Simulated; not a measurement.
# CaLa: a trial structure relaxed

The task: take a trial cell of CaLa to zero force and stress.

Method: DFT PBE, scalar-relativistic, plane waves, PAW.

2 further runs of the same task are left out: 1 that didn't finish, 1 set aside as unsound or not needed.

### 1 The system as given

The structure is cubic, space group Fm-3m (No. 225). Conventional cell: a = 6.057 Å, b = 6.057 Å, c = 6.057 Å, α = 90.00°, β = 90.00°, γ = 90.00°. Ca (site symmetry m-3m) has 6 La at 3.03 Å as nearest neighbours. La (site symmetry m-3m) has 6 Ca at 3.03 Å as nearest neighbours.

Structure file:

```cif
data_structure
_symmetry_space_group_name_H-M 'P 1'
_symmetry_Int_Tables_number 1
_cell_length_a 4.2829
_cell_length_b 4.2829
_cell_length_c 4.2829
_cell_angle_alpha 60.000
_cell_angle_beta 60.000
_cell_angle_gamma 60.000
_cell_volume 55.55
loop_
_atom_site_label
_atom_site_type_symbol
_atom_site_fract_x
_atom_site_fract_y
_atom_site_fract_z
_atom_site_occupancy
Ca1 Ca 0.50000 0.50000 0.50000 1
La1 La 0.00000 0.00000 0.00000 1
```

Recipe of the guess: species swapped into a database cell of GeTe (Fm-3m, No. 225), with La on the Ge sites and Ca on the Te sites. Lengths come from tabulated atomic sizes and are only a guess.

### 2 A first look at the guess

input.yaml reads:

```yaml
crystal:
  lattice:
    - [0.0, 3.02844236, 3.02844236]
    - [3.02844236, 0.0, 3.02844236]
    - [3.02844236, 3.02844236, 0.0]
  atoms:
    - { symbol: Ca, position: [0.5, 0.5, 0.5] }
    - { symbol: La, position: [0.0, 0.0, 0.0] }
basis:
  ecutwfc: 420
kpoints:
  mp_grid: { grid: [6, 6, 6] }
hamiltonian:
  xc: pbe
scf:
  occupations: { method: gaussian, width: 0.1 }
  lower_state_search: "off"
output:
  forces: true
  stress: true
  eigenvalues: true
```

On the command line:

```bash
$ dft run input.yaml --threads 1 --pin off --max-ram 2048MiB --backend cpu --events-out ev --progress --plain --runs-dir out
```

What it wrote (excerpt; [...] marks lines left out):

```text
Warning: RAYON_NUM_THREADS=1 ignored (pool sized by the plan → 1); use --threads N
[...]
Pseudopotentials: kind: paw
Pseudopotential: Ca, paw, valence charge 10, recommended cutoff 420 eV (normal), Ca.paw
Pseudopotential: La, paw, valence charge 11, recommended cutoff 420 eV (normal), La.paw
Functional definition: PBE
[...]
Crystal: 2 atoms, lattice volume = 55.550 Å³
Basis set: ecut = 420 eV, 1067 PW (Γ), exchange–correlation on 60×60×60 points (8 copies of the dense FFT grid, shifted against one another)
Bands: 15, of which v1, the nominal top of the filled ones, is band 11 counted from 1 (10 counted from 0)
Symmetry: 48 space group operations
Space group: Fm-3m (ITA 225), of the structure as read, at distance tolerance 3.8e-5 Å
[...]
SCF converged after 6 iterations
Free energy (F): -8064.795441 eV
[...]
E sigma→0 (E₀):  -8064.788005 eV
Entropy (-TS):   -0.014872 eV (-7.436 meV/atom)
Fermi energy:    11.720784 eV
[...]
--- Forces (eV/Å), atoms counted from 1 ---
  atom   1  Ca     0.00000000     0.00000000     0.00000000
  atom   2  La    -0.00000000     0.00000000     0.00000000
[...]
--- Stress (GPa, compression-positive) ---
       13.438978      -0.000000      -0.000000
        0.000000      13.438978       0.000000
       -0.000000       0.000000      13.438978
  P = ⅓ Tr σ = 13.4390 GPa (134.390 kbar)
--- Band table (eV; the first three rows and the last of 16) ---
  k-point 0: bands = ["-29.1840", "-21.0901", "-10.3478", "-10.3478", "-10.3478", "-4.6454", "-4.6454", "-4.6454", "8.2399", "10.9740", "10.9740", "10.9740", "11.3142", "11.3142", "13.1690"]
[...]
```

Run time: 1.1 s. Hardware: 1 thread of Intel Xeon Platinum 8488C (Sapphire Rapids), shared host; peak memory 0.34 GiB.

Read-out: pressure 13.4 GPa, largest force 0.00 eV/Å, gap on this mesh none (metal). A guess like this is first relaxed loosely on the coarse mesh.

(Continued in part 2 of 3.)
